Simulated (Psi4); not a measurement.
# SnCl2F2 (SMILES [F][Sn]([F])([Cl])[Cl]) at BHLYP/def2-SVP (core potential), part 2 of 2

Psi4 1.11. The steps go on from the part before.

### 3 The distorted shape, same level

Input file calc.py:

```python
import psi4

psi4.set_memory(2200000000)
psi4.set_num_threads(1)
psi4.core.set_output_file('output.dat', False)

mol = psi4.geometry("""
0 1
F      2.56890692     0.54160874     5.11428108
Sn     2.88562502     1.07432253     1.60335892
F      5.67750640    -0.89779565     0.58914291
Cl    -3.47274970    -1.49855282    -1.94641791
Cl     3.73864739     5.21527939     0.87203491
units au
symmetry c1
no_reorient
no_com
""")

psi4.set_options(dict(puream=True, e_convergence=1e-09, d_convergence=1e-08, scf_type='pk', dft_radial_points=99, dft_spherical_points=590))

e_tot = psi4.energy('bhhlyp/def2-SVP')
print('E =', round(e_tot, 9))
for k, v in sorted(psi4.core.scalar_variables().items()):
    print(f'{k:45s} {v:18.10f}')
```

Command:

```bash
python calc.py
```

output.dat:

```text
=> Loading Basis Set <=

    Name: DEF2-SVP
    Role: ORBITAL
    Keyword: BASIS

    !!!  WARNING: ECP capability is in beta. Please check occupations closely.  !!!

         ---------------------------------------------------------
                                   SCF
                              RKS Reference
                        1 Threads,   2098 MiB Core
         ---------------------------------------------------------

  ==> Geometry <==

    Molecular point group: c1
    Full point group: C1

    Geometry (in Bohr), charge = 0, multiplicity = 1:

       Center              X                  Y                   Z               Mass
    ------------   -----------------  -----------------  -----------------  -----------------
         F            2.568906920000     0.541608740000     5.114281080000    18.998403162730
         SN           2.885625020000     1.074322530000     1.603358920000   119.902201630000
         F            5.677506400000    -0.897795650000     0.589142910000    18.998403162730
         CL          -3.472749700000    -1.498552820000    -1.946417910000    34.968852682000
         CL           3.738647390000     5.215279390000     0.872034910000    34.968852682000

  Running in c1 symmetry.

  Rotational constants: A =      0.06532  B =      0.01436  C =      0.01338 [cm^-1]
  Rotational constants: A =   1958.38501  B =    430.62544  C =    401.02366 [MHz]
  Nuclear repulsion =  368.963089853878898

  Charge       = 0
  Multiplicity = 1
  Electrons    = 74
  Nalpha       = 37
  Nbeta        = 37

  ==> Algorithm <==

  SCF Algorithm Type is PK.
  DIIS enabled.
  MOM disabled.
  Fractional occupation disabled.
  Guess Type is SAD.
  Energy threshold   = 1.00e-09
  Density threshold  = 1.00e-08
  Integral threshold = 1.00e-12

  ==> Primary Basis <==

  Basis Set: DEF2-SVP
    Blend: DEF2-SVP
    Number of shells: 38
    Number of basis functions: 90
    Number of Cartesian functions: 96
    Spherical Harmonics?: true
    Max angular momentum: 2

  Core potential: DEF2-SVP
    Number of shells: 4
    Number of ECP primitives: 18
    Number of ECP core electrons: 28
    Max angular momentum: 3

  ==> DFT Potential <==

   => LibXC <=

    Version 7.1.2

   => Composite Functional: BHANDHLYP <=

    BHandHLYP Hyb-GGA Exchange-Correlation Functional

    Defined through Gaussian implementation.

    Deriv               =              1
    GGA                 =           TRUE
    Meta                =          FALSE

    Exchange Hybrid     =           TRUE
    MP2 Hybrid          =          FALSE

   => Exchange Functionals <=

    0.5000         Becke 88

   => Exact (HF) Exchange <=

    0.5000               HF

   => Correlation Functionals <=

    1.0000   Lee, Yang & Parr

   => LibXC Density Thresholds  <==

    XC_HYB_GGA_XC_BHANDHLYP:  1.00E-15

   => Molecular Quadrature <=

    Radial Scheme          =       TREUTLER
    Pruning Scheme         =           NONE
    Nuclear Scheme         =       TREUTLER

    Blocking Scheme        =         OCTREE
    BS radius alpha        =              1
    Pruning alpha          =              1
    Radial Points          =             99
    Spherical Points       =            590
    Total Points           =         276884
    Total Blocks           =           2115
    Max Points             =            256
    Max Functions          =             79
    Weights Tolerance      =       1.00E-15

  ==> Integral Setup <==

  Using in-core PK algorithm.
   Calculation information:
      Number of atoms:                   5
      Number of AO shells:              38
      Number of primitives:             83
      Number of atomic orbitals:        96
      Number of basis functions:        90

      Integral cutoff                 1.00e-12
      Number of threads:                 1

  Performing in-core PK
  Using 16773120 doubles for integral storage.
  We computed 164851 shell quartets total.
  Whereas there are 274911 unique shell quartets.

  ==> DiskJK: Disk-Based J/K Matrices <==

    J tasked:                  Yes
    K tasked:                  Yes
    wK tasked:                  No
    Memory [MiB]:             1153
    Schwarz Cutoff:          1E-12

  Cached 100.0% of DFT collocation blocks in 0.410 [GiB].

  Minimum eigenvalue in the overlap matrix is 3.0219617489E-02.
  Reciprocal condition number of the overlap matrix is 9.1428378242E-03.
    Using symmetric orthogonalization.

  ==> Pre-Iterations <==

  SCF Guess: Superposition of Atomic Densities via on-the-fly atomic UHF (no occupation information).

   -------------------------
    Irrep   Nso     Nmo
   -------------------------
     A         90      90
   -------------------------
    Total      90      90
   -------------------------

  ==> Iterations <==

                        Total Energy        Delta E     RMS |[F,P]|

   @RKS iter SAD: -1331.70149758726416   -1.33170e+03   0.00000e+00
   @RKS iter   1: -1333.46682791728267   -1.76533e+00   7.48609e-03 ADIIS/DIIS
   @RKS iter   2: -1332.50567056243131    9.61157e-01   1.40416e-02 ADIIS/DIIS
   @RKS iter   3: -1333.63222947644499   -1.12656e+00   4.03162e-03 ADIIS/DIIS
   @RKS iter   4: -1333.27247180337531    3.59758e-01   5.92792e-03 ADIIS/DIIS
   @RKS iter   5: -1333.68236247637674   -4.09891e-01   2.05341e-03 ADIIS/DIIS
   @RKS iter   6: -1333.72960520015113   -4.72427e-02   1.18372e-03 ADIIS/DIIS
   @RKS iter   7: -1333.75210536063241   -2.25002e-02   5.40899e-04 ADIIS/DIIS
   @RKS iter   8: -1333.75328652930011   -1.18117e-03   3.20200e-04 ADIIS/DIIS
   @RKS iter   9: -1333.75392972533973   -6.43196e-04   1.70485e-04 ADIIS/DIIS
   @RKS iter  10: -1333.75449054392084   -5.60819e-04   5.06042e-05 DIIS
   @RKS iter  11: -1333.75468450237599   -1.93958e-04   2.64286e-05 DIIS
   @RKS iter  12: -1333.75477965319305   -9.51508e-05   2.25214e-05 DIIS
   @RKS iter  13: -1333.75484877784083   -6.91246e-05   2.40838e-05 DIIS
   @RKS iter  14: -1333.75486866607139   -1.98882e-05   1.72968e-05 DIIS
   @RKS iter  15: -1333.75487244045667   -3.77439e-06   1.23697e-05 DIIS
   @RKS iter  16: -1333.75487466873665   -2.22828e-06   5.97855e-07 DIIS
   @RKS iter  17: -1333.75487468198321   -1.32466e-08   8.74531e-08 DIIS
   @RKS iter  18: -1333.75487468231540   -3.32193e-10   3.09916e-08 DIIS
   @RKS iter  19: -1333.75487468233086   -1.54614e-11   7.07835e-09 DIIS
  Energy and wave function converged.

  ==> Post-Iterations <==

   Electrons on quadrature grid:
      Ntotal   =   73.9999932091 ; deviation = -6.791e-06

    Orbital Energies [Eh]
    ---------------------

    Doubly Occupied:

       1A   -102.836425     2A   -102.744943     3A    -25.328746
       4A    -25.328718     5A     -9.950400     6A     -9.854256
       7A     -7.607257     8A     -7.600856     9A     -7.600620
      10A     -7.513009    11A     -7.504213    12A     -7.504205
      13A     -5.537699    14A     -3.824247    15A     -3.821404
      16A     -3.820791    17A     -1.366100    18A     -1.353684
      19A     -1.289322    20A     -1.284384    21A     -1.283055
      22A     -1.263608    23A     -1.237770    24A     -0.986025
      25A     -0.856618    26A     -0.654775    27A     -0.564303
      28A     -0.556998    29A     -0.549260    30A     -0.533174
      31A     -0.527255    32A     -0.506319    33A     -0.453670
      34A     -0.450475    35A     -0.345751    36A     -0.345707
      37A     -0.329531

    Virtual:

      38A     -0.222895    39A     -0.008933    40A      0.000062
      41A      0.014548    42A      0.137200    43A      0.219353
      44A      0.250869    45A      0.255776    46A      0.355521
      47A      0.356972    48A      0.380762    49A      0.488402
      50A      0.543900    51A      0.572624    52A      0.630547
      53A      0.808557    54A      0.814601    55A      0.829395
      56A      0.834868    57A      0.892173    58A      0.893162
      59A      0.893535    60A      0.895206    61A      0.906972
      62A      0.906973    63A      0.978035    64A      0.980847
      65A      0.991388    66A      0.993236    67A      1.025571
      68A      1.246561    69A      1.248191    70A      1.301519
      71A      1.307551    72A      1.338522    73A      1.380398
      74A      1.427089    75A      1.732121    76A      1.758819
      77A      3.153712    78A      3.174688    79A      3.175885
      80A      3.180742    81A      3.185777    82A      3.205784
      83A      3.208637    84A      3.243644    85A      3.293941
      86A      3.315021    87A     14.639463    88A     15.292633
      89A     15.319159    90A     51.737701

    Final Occupation by Irrep:
              A
    DOCC [    37 ]
    NA   [    37 ]
    NB   [    37 ]

  @RKS Final Energy: -1333.75487468233086

   => Energetics <=

    Nuclear Repulsion Energy =            368.9630898538788983
    One-Electron Energy =               -2660.0612093858267144
    Two-Electron Energy =                1006.5796468319024370
    DFT Exchange-Correlation Energy =     -49.2364019822856491
    Empirical Dispersion Energy =           0.0000000000000000
    VV10 Nonlocal Energy =                  0.0000000000000000
    Total Energy =                      -1333.7548746823308647

Computation Completed

Properties will be evaluated at   0.000000,   0.000000,   0.000000 [a0]

Properties computed using the SCF density matrix

 Multipole Moments:

 ------------------------------------------------------------------------------------
     Multipole            Electronic (a.u.)      Nuclear  (a.u.)        Total (a.u.)
 ------------------------------------------------------------------------------------

 L = 1.  Multiply by 2.5417464519 to convert [e a0] to [Debye]
 Dipole X            :       -141.3799353          142.2217310            0.8417957
 Dipole Y            :        -82.6707782           83.6137652            0.9429870
 Dipole Z            :        -68.0615267           68.3402011            0.2786744
 Magnitude           :                                                    1.2944126

 ------------------------------------------------------------------------------------

	total time  =          8 seconds =       0.13 minutes
```

Standard output:

```text
E = -1333.754874682
CURRENT ENERGY                                  -1333.7548746823
CURRENT REFERENCE ENERGY                        -1333.7548746823
DD SOLVATION ENERGY                                 0.0000000000
DFT FUNCTIONAL TOTAL ENERGY                     -1333.7548746823
DFT TOTAL ENERGY                                -1333.7548746823
DFT VV10 ENERGY                                     0.0000000000
DFT XC ENERGY                                     -49.2364019823
GRID ELECTRONS ALPHA                               36.9999966045
GRID ELECTRONS BETA                                36.9999966045
GRID ELECTRONS TOTAL                               73.9999932091
NUCLEAR REPULSION ENERGY                          368.9630898539
ONE-ELECTRON ENERGY                             -2660.0612093858
PCM POLARIZATION ENERGY                             0.0000000000
PE ENERGY                                           0.0000000000
SCF ITERATION ENERGY                            -1333.7548746823
SCF ITERATIONS                                     19.0000000000
SCF TOTAL ENERGY                                -1333.7548746823
TWO-ELECTRON ENERGY                              1006.5796468319
XC GRID RADIAL POINTS                              99.0000000000
XC GRID SPHERICAL POINTS                          590.0000000000
XC GRID TOTAL POINTS                           276884.0000000000
```

Wall time 8.7 s (1 thread of Intel Xeon 6975P-C (Granite Rapids), shared host); peak memory 0.77 GiB.

### 4 Summary of results

This closing draws on all 2 parts.

Level: BHLYP/def2-SVP (core potential).

```
                                                           quantity           value
                                          first shape: total energy  -1333.91763 Eh
                                         first shape: dipole moment          1.62 D
                                           first shape: HOMO energy       -11.39 eV
                                           first shape: LUMO energy        -2.11 eV
                                         first shape: HOMO–LUMO gap         9.27 eV
                                      distorted shape: total energy  -1333.75487 Eh
                                     distorted shape: dipole moment          3.29 D
                                       distorted shape: HOMO energy        -8.97 eV
                                       distorted shape: LUMO energy        -6.07 eV
                                     distorted shape: HOMO–LUMO gap         2.90 eV
energy change with the Sn2–Cl4 bond stretched from 2.271 to 4.087 Å        4.429 eV
```

In words: One bond (distorted shape) is far stretched, which a spin-restricted single reference describes badly; a broken-symmetry solution may lie lower. With the Sn2–Cl4 bond stretched from 2.271 to 4.087 Å the energy rises by 4.43 eV (427 kJ/mol). The first shape isn't relaxed at this level, so the change isn't measured from a minimum. A restricted reference can't describe the breaking bond well at this length. Mulliken charges (first shape) run from -0.45 on F3 to +1.34 on Sn2.
